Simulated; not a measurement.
**GaRe2Sb3: what a guessed cell relaxes into**

The task: take a trial cell of GaRe2Sb3 to zero force and stress.

Method: DFT PBE, scalar-relativistic, plane waves, PAW.

1 further run of the same task is left out (it didn't finish).

## Step 1: The structure to begin with

It takes space group Cmmm (No. 65, orthorhombic). The conventional cell has a = 4.403 Å, b = 14.788 Å, c = 4.556 Å, α = 90.00°, β = 90.00°, γ = 90.00°. Ga (site symmetry mmm) is surrounded by 4 Re at 2.93 Å and 4 Sb at 3.17 Å. Around Re (site symmetry m2m) lie 6 Sb at 2.87 to 3.29 Å and 2 Ga at 2.93 Å. Sb (site symmetry mmm) has 4 Re at 2.87 Å and 4 Ga at 3.17 Å as nearest neighbours. Sb (site symmetry m2m) is surrounded by 2 Sb at 2.92 Å and 4 Re at 3.29 Å.

Coordinates:

```
Ga Re Sb
1.0
     2.20146   -7.39405    0.00000
     2.20146    7.39405    0.00000
     0.00000    0.00000    4.55607
Ga Re Sb
1 2 3
Direct
  0.00000 0.00000 0.00000
  0.12500 0.87500 0.50000
  0.87500 0.12500 0.50000
  0.50000 0.50000 0.50000
  0.31500 0.68500 0.00000
  0.68500 0.31500 0.00000
```

Recipe of the guess: species swapped into a database cell of TlAg3Te2 (Cmmm, No. 65), with Ga on the Tl sites, Sb on the Ag sites and Re on the Te sites. Lengths come from tabulated atomic sizes and are only a guess.

## Step 2: A first look at the guess

File input.yaml:

```yaml
crystal:
  lattice:
    - [2.20146378, -7.3940469, 0.0]
    - [2.20146378, 7.3940469, 0.0]
    - [0.0, 0.0, 4.55607318]
  atoms:
    - { symbol: Ga, position: [0.0, 0.0, 0.0] }
    - { symbol: Re, position: [0.125, 0.875, 0.5] }
    - { symbol: Re, position: [0.875, 0.125, 0.5] }
    - { symbol: Sb, position: [0.5, 0.5, 0.5] }
    - { symbol: Sb, position: [0.315, 0.685, 0.0] }
    - { symbol: Sb, position: [0.685, 0.315, 0.0] }
basis:
  ecutwfc: 420
kpoints:
  mp_grid: { grid: [4, 4, 4] }
hamiltonian:
  xc: pbe
scf:
  occupations: { method: gaussian, width: 0.1 }
  lower_state_search: "off"
output:
  forces: true
  stress: true
  eigenvalues: true
```

On the command line:

```
$ dft run input.yaml --threads 1 --pin off --max-ram 2560MiB --backend cpu --events-out ev --progress --plain --runs-dir out
```

Standard output, shortened:

```text
[...]
SCF converged after 8 iterations
Free energy (F): -44965.105251 eV
[...]
E sigma→0 (E₀):  -44965.080593 eV
Entropy (-TS):   -0.049316 eV (-8.219 meV/atom)
Fermi energy:    11.907449 eV
[...]
--- Forces (eV/Å), atoms counted from 1 ---
  atom   1  Ga     0.00000000     0.00000000     0.00000000
  atom   2  Re     0.00000000     1.48243969     0.00000000
  atom   3  Re     0.00000000    -1.48243969     0.00000000
  atom   4  Sb     0.00000000     0.00000000     0.00000000
  atom   5  Sb     0.00000000    -0.91617272     0.00000000
  atom   6  Sb     0.00000000     0.91617272     0.00000000
[...]
--- Stress (GPa, compression-positive) ---
       -9.438120       0.000000       0.000000
        0.000000     -12.429296       0.000000
        0.000000       0.000000     -15.345970
  P = ⅓ Tr σ = -12.4045 GPa (-124.045 kbar)
--- Band table (eV; the first three rows and the last of 21) ---
[...]
```

Run time: 9.4 s. Hardware: 1 thread of Intel Xeon Platinum 8259CL at 2.50GHz (Skylake/Cascade Lake), shared host; peak memory 0.6 GiB.

Read-out: pressure -12.4 GPa, largest force 1.48 eV/Å, gap on this mesh none (metal). A cheap, loose relaxation comes first.

(Part 1 of 4 ends here.)
